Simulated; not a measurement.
# Ga2Te2O: one candidate of a structure search

The task: take a trial cell of Ga2Te2O to zero force and stress.

Method: DFT PBE, scalar-relativistic, plane waves, PAW.

## (1) The structure to begin with

The structure is trigonal, space group P-3m1 (No. 164). The conventional cell has a = 4.525 Å, b = 4.525 Å, c = 7.445 Å, α = 90.00°, β = 90.00°, γ = 120.00°. Ga (site symmetry 3m) is surrounded by 4 Te at 2.74 to 2.84 Å. Te (site symmetry 3m) has 4 Ga at 2.74 to 2.84 Å as nearest neighbours. O (site symmetry -3m) has 6 Te at 3.23 Å as nearest neighbours.

As a file:

```
CELL_PARAMETERS angstrom
4.52541 0.00000 0.00000
-2.26271 3.91912 0.00000
0.00000 0.00000 7.44543
ATOMIC_POSITIONS crystal
Ga 0.66667 0.33333 0.36475
Ga 0.33333 0.66667 0.63525
Te 0.66667 0.33333 0.74565
Te 0.33333 0.66667 0.25435
O 0.00000 0.00000 0.00000
```

A structure generator made this guess: species swapped into a database cell of YbZn2Sb2 (P-3m1, No. 164), with O on the Yb sites, Ga on the Zn sites and Te on the Sb sites. The dimensions are guesses.

## (2) The guess as it stands, on a coarse mesh

Input file input.yaml:

```yaml
crystal:
  lattice:
    - [4.52541076, 0.0, 0.0]
    - [-2.26270538, 3.91912068, 0.0]
    - [0.0, 0.0, 7.44542877]
  atoms:
    - { symbol: Ga, position: [0.66666667, 0.33333333, 0.36475199] }
    - { symbol: Ga, position: [0.33333333, 0.66666667, 0.63524801] }
    - { symbol: Te, position: [0.66666667, 0.33333333, 0.74564999] }
    - { symbol: Te, position: [0.33333333, 0.66666667, 0.25435001] }
    - { symbol: O, position: [0.0, 0.0, 0.0] }
basis:
  ecutwfc: 420
kpoints:
  mp_grid: { grid: [6, 6, 4] }
hamiltonian:
  xc: pbe
scf:
  occupations: { method: gaussian, width: 0.1 }
  lower_state_search: "off"
output:
  forces: true
  stress: true
  eigenvalues: true
```

On the command line:

```bash
dft run input.yaml --threads 1 --pin off --max-ram 2560MiB --backend cpu --events-out ev --progress --plain --runs-dir out
```

Output, cut to the lines that bear on the results:

```text
[...]
SCF converged after 8 iterations
Free energy (F): -22089.808970 eV
[...]
E sigma→0 (E₀):  -22089.792673 eV
Entropy (-TS):   -0.032594 eV (-6.519 meV/atom)
Fermi energy:    6.522401 eV
[...]
--- Forces (eV/Å), atoms counted from 1 ---
  atom   1  Ga    -0.00000000     0.00000000    -0.13070495
  atom   2  Ga     0.00000000    -0.00000000     0.13070495
  atom   3  Te     0.00000000     0.00000000     1.23365667
  atom   4  Te     0.00000000    -0.00000000    -1.23365667
  atom   5  O      0.00000000     0.00000000     0.00000000
[...]
--- Stress (GPa, compression-positive) ---
       -1.686204       0.000000      -0.000000
        0.000000      -1.686204      -0.000000
       -0.000000      -0.000000      -2.085169
  P = ⅓ Tr σ = -1.8192 GPa (-18.192 kbar)
--- Band table (eV; the first three rows and the last of 24) ---
[...]
```

Wall time 8.3 s (1 thread of Arm Neoverse V1, shared host); peak memory 0.42 GiB.

Read-out: pressure -1.8 GPa, largest force 1.23 eV/Å, gap on this mesh none (metal). A cheap, loose relaxation comes first.

## (3) Rough relaxation on the coarse mesh

Edit input.yaml of step 2 so:

```diff
@@ -24 +24,6 @@
   eigenvalues: true
+relax:
+  adjacent_minimum: "off"
+  f_tol: 0.04
+  max_steps: 70
+  cell: { stress_tol: 0.4 }
```

On the command line:

```bash
dft run input.yaml --threads 1 --pin off --max-ram 2560MiB --backend cpu --events-out ev --progress --plain --runs-dir out
```

Output:

```text
Warning: RAYON_NUM_THREADS=1 ignored (pool sized by the plan → 1); use --threads N
Engine: dft, aarch64-unknown-linux-gnu
Pseudopotentials: kind: paw
Pseudopotential: Ga, paw, valence charge 13, recommended cutoff 420 eV (normal), Ga.paw
Pseudopotential: Te, paw, valence charge 16, recommended cutoff 420 eV (normal), Te.paw
Pseudopotential: O, paw, valence charge 6, recommended cutoff 420 eV (normal), O.paw
Functional definition: PBE
  parameter kappa = 0.804
  parameter beta = 0.06672455060314922
  exchange = pbe_x(kappa = kappa, mu = beta*pi^2/3)
  correlation = pbe_c(beta = beta)
Crystal: 5 atoms, lattice volume = 132.049 Å³
Basis set: ecut = 420 eV, 2563 PW (Γ), exchange–correlation on 64×64×100 points (8 copies of the dense FFT grid, shifted against one another)
Bands: 39, of which v1, the nominal top of the filled ones, is band 32 counted from 1 (31 counted from 0)
Symmetry: 12 space group operations
Space group: P-3m1 (ITA 164), of the structure as read, at distance tolerance 5.1e-5 Å
k-points: 24 of 144
Non-local potential: Ga, projectors of the file, l = 0: 2, l = 1: 2, l = 2: 3, l = 3: 1
Non-local potential: Te, projectors of the file, l = 0: 2, l = 1: 2, l = 2: 2, l = 3: 2
Non-local potential: O, projectors of the file, l = 0: 2, l = 1: 2, l = 2: 1
PAW form: soft (Blöchl's): semilocal exchange-correlation on the pseudo side does not see the compensation charge
PAW one-centre angular grid: Ga, 590 points (default); XC on 64 Gauss nodes
PAW one-centre angular grid: Te, 590 points (default); XC on 64 Gauss nodes
PAW one-centre angular grid: O, 110 points (default); XC on 64 Gauss nodes
Initial density: superposition of atomic densities (neutral atoms: chi_scale 0, normalization atom), corrected by the library's trained network
Initial wavefunctions: pseudopotential atomic-orbital guess
Functional: x = pbe(κ = 0.804, μ = 0.2195149727645171), c = pbe(β = 0.06672455060314922)
SCF iter   1: F=—  HF=-22089.821854 eV  |F-HF|=—  |Δ(HF+E_count)|=         —  Δρ=7.89e-3  dr2=1.43e-1  ethr=1.77e-3  ⟨swp⟩=7.3  Hψ=3886  notcnv=0
preconditioner: auto → LDOS  [metal: Δε(μ)=0.003 eV  Ē_g=12.752 eV  σ=0.100 eV  W_gap=0.02  n_scr=34 (ndim 8)  ℏωp=21.4 eV  f_vac=0.080  D(μ)=6.91/eV (n_scr^D=66)  β→1.0]
SCF iter   2: F=—  HF=-22089.811997 eV  |F-HF|=—  |Δ(HF+E_count)|=   9.86e-3  Δρ=3.83e-3  dr2=2.88e-2  ethr=2.23e-4  ⟨swp⟩=1.5  Hψ=1157  notcnv=0  defer=27
SCF iter   3: F=—  HF=-22089.813117 eV  |F-HF|=—  |Δ(HF+E_count)|=   1.12e-3  Δρ=3.20e-3  dr2=1.64e-2  ethr=4.50e-5  ⟨swp⟩=2.2  Hψ=1536  notcnv=0  defer=27
SCF iter   4: F=—  HF=-22089.808981 eV  |F-HF|=—  |Δ(HF+E_count)|=   4.14e-3  Δρ=5.45e-4  dr2=5.06e-4  ethr=2.56e-5  ⟨swp⟩=2.0  Hψ=1181  notcnv=0  defer=27
SCF iter   5: F=—  HF=-22089.808937 eV  |F-HF|=—  |Δ(HF+E_count)|=   4.45e-5  Δρ=2.62e-4  dr2=8.01e-5  ethr=7.91e-7  ⟨swp⟩=2.0  Hψ=1414  notcnv=0  defer=27
SCF iter   6: F=—  HF=-22089.808970 eV  |F-HF|=—  |Δ(HF+E_count)|=   3.35e-5  Δρ=5.79e-5  dr2=3.37e-6  ethr=1.25e-7  ⟨swp⟩=2.0  Hψ=1424  notcnv=0  defer=27
SCF iter   7: F=—  HF=-22089.808970 eV  |F-HF|=—  |Δ(HF+E_count)|=   4.42e-7  Δρ=1.46e-5  dr2=2.29e-7  ethr=5.27e-9  ⟨swp⟩=2.0  Hψ=1654  notcnv=0  defer=27
SCF iter   8: F=-22089.808970 eV  HF=-22089.808970 eV  |F-HF|=1.39e-8  |Δ(HF+E_count)|=   2.16e-7  Δρ=5.32e-6  dr2=3.50e-8  ethr=1.56e-10  ⟨swp⟩=9.6  Hψ=4176  notcnv=0
SCF 1 converged in 8 iterations: F = -22089.808970 eV  dr2 = 3.50e-8
relax step   1: F+E_penalty+E_count = -22089.80897001 eV  Δ(F+E_penalty+E_count) = +0.000e0 eV  max|allowed force component| = 1.234e0 eV/Å  Δτ_max = 0.0000 Å  P = -1.819 GPa  Ω = 132.049 Å³  (8 SCF iters, dr2 threshold 1.00e-7 eV, accepted)
Crystal: 5 atoms, lattice volume = 126.918 Å³
Basis set: ecut = 420 eV, 2539 PW (Γ), exchange–correlation on 64×64×100 points (8 copies of the dense FFT grid, shifted against one another)
Initial density: handed on by an earlier stage of this run
Initial wavefunctions: those handed on with the density
iter 1 solved again at ethr=1.81e-4 eV; its pass at ethr=3.10e-3 eV (dr2=1.16e-1 eV) is discarded
SCF iter   1: F=—  HF=-22090.269094 eV  |F-HF|=—  |Δ(HF+E_count)|=         —  Δρ=7.52e-3  dr2=1.18e-1  ethr=1.81e-4  ⟨swp⟩=1.3  Hψ=4629  notcnv=0
preconditioner: auto → LDOS  [metal: Δε(μ)=0.020 eV  Ē_g=12.750 eV  σ=0.100 eV  W_gap=0.11  n_scr=34 (ndim 8)  ℏωp=21.9 eV  f_vac=0.043  D(μ)=4.23/eV (n_scr^D=34)  β→1.0]
SCF iter   2: F=—  HF=-22090.262361 eV  |F-HF|=—  |Δ(HF+E_count)|=   6.73e-3  Δρ=3.31e-3  dr2=2.04e-2  ethr=1.81e-4  ⟨swp⟩=2.0  Hψ=1873  notcnv=0
SCF iter   3: F=—  HF=-22090.257493 eV  |F-HF|=—  |Δ(HF+E_count)|=   4.87e-3  Δρ=1.58e-3  dr2=6.47e-3  ethr=3.19e-5  ⟨swp⟩=2.0  Hψ=1819  notcnv=0
SCF iter   4: F=—  HF=-22090.256619 eV  |F-HF|=—  |Δ(HF+E_count)|=   8.74e-4  Δρ=5.38e-4  dr2=6.06e-4  ethr=1.01e-5  ⟨swp⟩=2.2  Hψ=1700  notcnv=0
SCF iter   5: F=—  HF=-22090.256554 eV  |F-HF|=—  |Δ(HF+E_count)|=   6.50e-5  Δρ=2.14e-4  dr2=1.05e-4  ethr=9.47e-7  ⟨swp⟩=2.0  Hψ=1238  notcnv=0
SCF iter   6: F=—  HF=-22090.256548 eV  |F-HF|=—  |Δ(HF+E_count)|=   5.25e-6  Δρ=6.88e-5  dr2=9.27e-6  ethr=1.64e-7  ⟨swp⟩=2.0  Hψ=1187  notcnv=0
SCF iter   7: F=—  HF=-22090.256549 eV  |F-HF|=—  |Δ(HF+E_count)|=   3.51e-7  Δρ=2.66e-5  dr2=1.19e-6  ethr=1.45e-8  ⟨swp⟩=2.0  Hψ=1306  notcnv=0
SCF iter   8: F=-22090.256549 eV  HF=-22090.256549 eV  |F-HF|=5.63e-9  |Δ(HF+E_count)|=   1.33e-7  Δρ=4.91e-6  dr2=2.67e-8  ethr=7.81e-10  ⟨swp⟩=5.7  Hψ=3705  notcnv=0
SCF 2 converged in 8 iterations: F = -22090.256549 eV  dr2 = 2.67e-8
relax step   2: F+E_penalty+E_count = -22090.25654879 eV  Δ(F+E_penalty+E_count) = -4.476e-1 eV  max|allowed force component| = 5.736e-1 eV/Å  Δτ_max = 0.1949 Å  P = -3.414 GPa  Ω = 126.918 Å³  energy of the carried Pulay correction = +3.873e-3 eV  (8 SCF iters, dr2 threshold 5.00e-7 eV, accepted)
Crystal: 5 atoms, lattice volume = 115.133 Å³
Basis set: ecut = 420 eV, 2297 PW (Γ), exchange–correlation on 64×64×100 points (8 copies of the dense FFT grid, shifted against one another)
iter 1 solved again at ethr=8.46e-4 eV; its pass at ethr=3.10e-3 eV (dr2=5.41e-1 eV) is discarded
SCF iter   1: F=—  HF=-22090.673789 eV  |F-HF|=—  |Δ(HF+E_count)|=         —  Δρ=1.15e-2  dr2=5.46e-1  ethr=8.46e-4  ⟨swp⟩=1.0  Hψ=4705  notcnv=0
preconditioner: auto → LDOS  [metal: Δε(μ)=0.061 eV  Ē_g=12.987 eV  σ=0.100 eV  W_gap=0.31  n_scr=34 (ndim 8)  ℏωp=23.0 eV  f_vac=0.036  D(μ)=2.80/eV (n_scr^D=22)  β→1.0]
SCF iter   2: F=—  HF=-22090.650648 eV  |F-HF|=—  |Δ(HF+E_count)|=   2.31e-2  Δρ=6.83e-3  dr2=1.75e-1  ethr=8.46e-4  ⟨swp⟩=4.0  Hψ=2034  notcnv=0
SCF iter   3: F=—  HF=-22090.616875 eV  |F-HF|=—  |Δ(HF+E_count)|=   3.38e-2  Δρ=1.47e-3  dr2=5.35e-3  ethr=2.73e-4  ⟨swp⟩=3.0  Hψ=2061  notcnv=0  defer=34
SCF iter   4: F=—  HF=-22090.615987 eV  |F-HF|=—  |Δ(HF+E_count)|=   8.88e-4  Δρ=3.01e-4  dr2=9.24e-5  ethr=8.36e-6  ⟨swp⟩=2.0  Hψ=1693  notcnv=0  defer=34
SCF iter   5: F=—  HF=-22090.616020 eV  |F-HF|=—  |Δ(HF+E_count)|=   3.29e-5  Δρ=7.30e-5  dr2=6.81e-6  ethr=1.44e-7  ⟨swp⟩=2.1  Hψ=1166  notcnv=0  defer=34
SCF iter   6: F=—  HF=-22090.616021 eV  |F-HF|=—  |Δ(HF+E_count)|=   1.15e-6  Δρ=3.08e-5  dr2=6.52e-7  ethr=1.06e-8  ⟨swp⟩=2.0  Hψ=1431  notcnv=0  defer=34
SCF iter   7: F=-22090.616021 eV  HF=-22090.616021 eV  |F-HF|=9.75e-8  |Δ(HF+E_count)|=   3.90e-7  Δρ=1.14e-5  dr2=1.31e-7  ethr=7.81e-10  ⟨swp⟩=10.3  Hψ=4416  notcnv=0
SCF 3 converged in 7 iterations: F = -22090.616021 eV  dr2 = 1.31e-7
relax step   3: F+E_penalty+E_count = -22090.61602068 eV  Δ(F+E_penalty+E_count) = -3.595e-1 eV  max|allowed force component| = 7.396e-2 eV/Å  Δτ_max = 0.1934 Å  P = -2.192 GPa  Ω = 115.133 Å³  energy of the carried Pulay correction = +1.338e-2 eV  (7 SCF iters, dr2 threshold 5.00e-7 eV, accepted)
[... 12 lines left out ...]
relax step   4: F+E_penalty+E_count = -22090.64079515 eV  Δ(F+E_penalty+E_count) = -2.477e-2 eV  max|allowed force component| = 5.857e-1 eV/Å  Δτ_max = 0.1239 Å  P = +0.886 GPa  Ω = 105.475 Å³  energy of the carried Pulay correction = +2.188e-2 eV  (7 SCF iters, dr2 threshold 5.00e-7 eV, accepted)
[... 12 lines left out ...]
relax step   5: F+E_penalty+E_count = -22090.70921885 eV  Δ(F+E_penalty+E_count) = -6.842e-2 eV  max|allowed force component| = 9.027e-3 eV/Å  Δτ_max = 0.0963 Å  P = +0.602 GPa  Ω = 107.264 Å³  energy of the carried Pulay correction = +2.025e-2 eV  (7 SCF iters, dr2 threshold 5.00e-7 eV, accepted)
[... 10 lines left out ...]
relax step   6: F+E_penalty+E_count = -22090.71585377 eV  Δ(F+E_penalty+E_count) = -6.635e-3 eV  max|allowed force component| = 7.569e-2 eV/Å  Δτ_max = 0.0137 Å  P = -0.225 GPa  Ω = 108.495 Å³  energy of the carried Pulay correction = +1.915e-2 eV  (5 SCF iters, dr2 threshold 5.00e-7 eV, accepted)
[... 10 lines left out ...]
relax step   7: F+E_penalty+E_count = -22090.71755640 eV  Δ(F+E_penalty+E_count) = -1.703e-3 eV  max|allowed force component| = 2.213e-2 eV/Å  Δτ_max = 0.0140 Å  P = -0.026 GPa  Ω = 108.191 Å³  energy of the carried Pulay correction = +1.942e-2 eV  (5 SCF iters, dr2 threshold 3.58e-7 eV, accepted)
Basis set: ecut = 420 eV, 2053 PW (Γ), exchange–correlation on 60×60×100 points (8 copies of the dense FFT grid, shifted against one another)
Initial wavefunctions: pseudopotential atomic-orbital guess (no wavefunctions were taken with the density)
iter 1 solved again at ethr=2.76e-7 eV; its pass at ethr=3.10e-3 eV (dr2=1.77e-4 eV) is discarded
SCF iter   1: F=—  HF=-22090.708164 eV  |F-HF|=—  |Δ(HF+E_count)|=         —  Δρ=4.08e-4  dr2=3.50e-5  ethr=2.76e-7  ⟨swp⟩=3.0  Hψ=6395  notcnv=0
preconditioner: auto → LDOS  [insulator: Δε(μ)=0.163 eV  Ē_g=13.203 eV  σ=0.100 eV  W_gap=0.61  n_scr=34 (ndim 8)  ℏωp=23.7 eV  f_vac=0.021  D(μ)=1.07/eV (n_scr^D=2)  ε∞_Penn≈4.2  β→1.0]
SCF iter   2: F=—  HF=-22090.708230 eV  |F-HF|=—  |Δ(HF+E_count)|=   6.62e-5  Δρ=2.69e-4  dr2=7.96e-5  ethr=5.46e-8  ⟨swp⟩=2.0  Hψ=1706  notcnv=0
SCF iter   3: F=—  HF=-22090.708166 eV  |F-HF|=—  |Δ(HF+E_count)|=   6.42e-5  Δρ=7.29e-5  dr2=1.05e-5  ethr=5.46e-8  ⟨swp⟩=2.0  Hψ=1466  notcnv=0
SCF iter   4: F=—  HF=-22090.708166 eV  |F-HF|=—  |Δ(HF+E_count)|=   5.37e-7  Δρ=2.00e-5  dr2=1.27e-6  ethr=1.65e-8  ⟨swp⟩=2.0  Hψ=1436  notcnv=0
SCF iter   5: F=—  HF=-22090.708161 eV  |F-HF|=—  |Δ(HF+E_count)|=   5.50e-6  Δρ=8.08e-6  dr2=4.90e-8  ethr=1.98e-9  ⟨swp⟩=3.0  Hψ=1736  notcnv=0
SCF iter   6: F=-22090.708161 eV  HF=-22090.708161 eV  |F-HF|=1.03e-9  |Δ(HF+E_count)|=   1.31e-8  Δρ=2.14e-6  dr2=1.61e-9  ethr=5.00e-12  ⟨swp⟩=4.3  Hψ=4456  notcnv=0
SCF 8 converged in 6 iterations: F = -22090.708161 eV  dr2 = 1.61e-9
relax step   8: F+E_penalty+E_count = -22090.70816094 eV  Δ(F+E_penalty+E_count) = +9.395e-3 eV  max|allowed force component| = 2.334e-2 eV/Å  Δτ_max = 0.0000 Å  P = -0.142 GPa  Ω = 108.191 Å³  stress off target by 1.57e-1 GPa  SCF on the basis re-selected at this cell (its energy is not comparable with the rows above)  (6 SCF iters)
basis re-selected at this cell: Δ(F+E_penalty+E_count) = +9.395e-3 eV, ΔP = -0.116 GPa vs the last step (what re-selecting the basis moved, of the pressure what is left beyond the Pulay correction that the steps carried, after the strain that the cell walked since its last selection, with what the two solves' SCF thresholds leave and, on support functions, any second-order correction that the steps lacked; it is no measure of the basis error at this ecutwfc). The dense FFT grid was sized anew with the basis: this SCF ran on 30×30×50 points, the steps before it on 32×32×50, so part of this shift can come from that change (see relax.cell in the input reference). This SCF's stress stands 1.57e-1 GPa from its target on what of the cell is left free (relax.cell.stress_tol is 4.00e-1 GPa) and its largest allowed force component is 2.33e-2 eV/Å (relax.f_tol is 4.00e-2 eV/Å): within both
SCF converged after 6 iterations
Free energy (F): -22090.708161 eV
Harris-Foulkes:  -22090.708161 eV  (|F-HF|=1.03e-9)
Internal energy: -22090.702843 eV  (E = F + TS)
E sigma→0 (E₀):  -22090.705502 eV
Entropy (-TS):   -0.005318 eV (-1.064 meV/atom)
Fermi energy:    9.346290 eV
--- Per-component energies (eV) ---
  E_band       = -584.897918
  E_kinetic    = 760.565639
  E_local      = -6401.190746  (includes V_loc(G=0)·N_el)
  E_nonlocal   = 274.029143
  E_hartree    = 3403.867366
  E_xc         = -459.290267
  E_vxc        = -416.360746  (∫ρ·V_xc dr)
  E_paw        = -13455.014913  (= ΣΔE_a)
  E_vpaw       = -1609.678326  (= ΣTr[D̂ρ^β])
  E_aug_tail   = 0.001695  (compensation charges beyond the density's cutoff)
  E_ewald      = -6213.670760
  E_smearing   = -0.005318  (= −TS)
  E_closure    = -0.000000  (closes the sum)
  Σ components = -22090.708161   (vs F -22090.708161, Δ=0.00e0)
--- Forces (eV/Å), atoms counted from 1 ---
  atom   1  Ga     0.00000000    -0.00000000     0.00171744
  atom   2  Ga    -0.00000000     0.00000000    -0.00171744
  atom   3  Te    -0.00000000     0.00000000     0.02333982
  atom   4  Te     0.00000000    -0.00000000    -0.02333982
  atom   5  O     -0.00000000     0.00000000     0.00000000
  max |Σ_I F_I| component: 1.85e-17 eV/Å
--- Stress (GPa, compression-positive) ---
       -0.157398       0.000000       0.000000
        0.000000      -0.157398      -0.000000
        0.000000      -0.000000      -0.112070
  P = ⅓ Tr σ = -0.1423 GPa (-1.423 kbar)
--- Band table (eV; the first three rows and the last of 24) ---
  k-point 0: bands = ["-28.0473", "-28.0473", "-28.0234", "-28.0234", "-28.0200", "-28.0200", "-27.9670", "-27.9670", "-27.9667", "-27.9667", "-7.0070", "-5.7750", "-5.7590", "-5.7590", "-5.7389", "-5.7389", "-5.6508", "-5.6508", "-5.6386", "-5.5813", "-5.5813", "-3.1370", "-2.5540", "2.4220", "6.6002", "7.0958", "7.0958", "7.5752", "7.5752", "8.0311", "9.2658", "9.2658", "9.4849", "9.9182", "11.1893", "12.3122", "12.3122", "13.0487", "13.0487"]
  k-point 1: bands = ["-28.0474", "-28.0473", "-28.0234", "-28.0234", "-28.0200", "-28.0200", "-27.9670", "-27.9670", "-27.9667", "-27.9667", "-7.0017", "-5.7735", "-5.7590", "-5.7590", "-5.7390", "-5.7390", "-5.6507", "-5.6507", "-5.6388", "-5.5813", "-5.5813", "-3.2143", "-2.5045", "2.6375", "6.1365", "7.0404", "7.0404", "7.7840", "7.7840", "8.1011", "8.8994", "8.9590", "8.9590", "10.8551", "11.1689", "12.6006", "12.6006", "13.0038", "13.0038"]
  k-point 2: bands = ["-28.0474", "-28.0472", "-28.0234", "-28.0234", "-28.0200", "-28.0200", "-27.9670", "-27.9670", "-27.9667", "-27.9667", "-6.9964", "-5.7720", "-5.7590", "-5.7590", "-5.7391", "-5.7391", "-5.6507", "-5.6507", "-5.6389", "-5.5813", "-5.5813", "-3.2813", "-2.4650", "2.9000", "5.6574", "7.0023", "7.0023", "8.1177", "8.1177", "8.2007", "8.5326", "8.5326", "8.6600", "10.7614", "11.9129", "12.8248", "12.8248", "13.0190", "13.0190"]
  k-point 23: bands = ["-28.0460", "-28.0460", "-28.0247", "-28.0222", "-28.0222", "-28.0199", "-27.9658", "-27.9655", "-27.9655", "-27.9648", "-6.6671", "-5.7818", "-5.7818", "-5.7602", "-5.6988", "-5.6854", "-5.6854", "-5.6649", "-5.6503", "-5.6503", "-5.5881", "-1.8768", "-1.8768", "2.2836", "2.2836", "4.5542", "6.1832", "6.4419", "6.4419", "7.3063", "7.3063", "8.1862", "10.7578", "10.7578", "12.2969", "14.2601", "14.2601", "14.7248", "15.9396"]
--- Relaxed structure (7 steps of the walk, 7 accepted, 1 SCFs on fresh bases) ---
  F+E_penalty+E_count = -22090.70816094 eV   max|allowed force component| = 2.334e-2 eV/Å   (the final SCF, on the basis selected at the relaxed cell)
  cell:  # Å, volume = 108.1912 Å³
    - [4.145402264107465, 7.302559215947224e-33, -1.7799988088871359e-32]
    - [-2.0727011320537323, 3.590023669622593, 6.206281537230992e-32]
    - [-9.010897690207561e-33, 1.070044100712148e-31, 7.269893183359667]
  atoms:
    - { symbol: Ga, position: [0.6666666666666666, 0.3333333333333333, 0.3779992680881715] }
    - { symbol: Ga, position: [0.3333333333333333, 0.6666666666666666, 0.6220007319118285] }
    - { symbol: Te, position: [0.6666666666666666, 0.3333333333333333, 0.7991939932692083] }
    - { symbol: Te, position: [0.3333333333333333, 0.6666666666666666, 0.20080600673079177] }
    - { symbol: O, position: [-3.52582349011568e-35, 7.985557003419454e-35, -9.319669985785423e-20] }
```

Wall time 72 s (1 thread of Arm Neoverse V1, shared host); peak memory 0.44 GiB.

Step by step:

```csv
step,E - E(step 1) (eV/cell),largest force component (eV/Å),pressure (GPa),volume (Å³)
1,0.0000,1.2337,-1.82,132.05
2,-0.4476,0.5736,-3.41,126.92
3,-0.8071,0.0740,-2.19,115.13
4,-0.8318,0.5857,0.89,105.47
5,-0.9002,0.0090,0.60,107.26
6,-0.9069,0.0757,-0.23,108.50
7,-0.9086,0.0221,-0.03,108.19
8,-0.8992,0.0233,-0.14,108.19
```

Step 1 is the start. Step 8 repeats the geometry before it on a plane-wave basis chosen anew for that cell, so its energy need not be comparable with the rows above.

|  | before | after | change |
| --- | --- | --- | --- |
| a (Å) | 4.525 | 4.145 | -8.4 % |
| b (Å) | 4.525 | 4.145 | -8.4 % |
| c (Å) | 7.445 | 7.270 | -2.4 % |
| volume (Å³/atom) | 26.41 | 21.64 | -18.1 % |
| shortest distance (Å) | 2.739 | 2.718 | -0.8 % |
| space group (0.01 Å) | P-3m1 | P-3m1 | same |

The run keeps the 12 symmetry operations of the start, so it could not have lowered the symmetry.

[end of part 1 of 3]
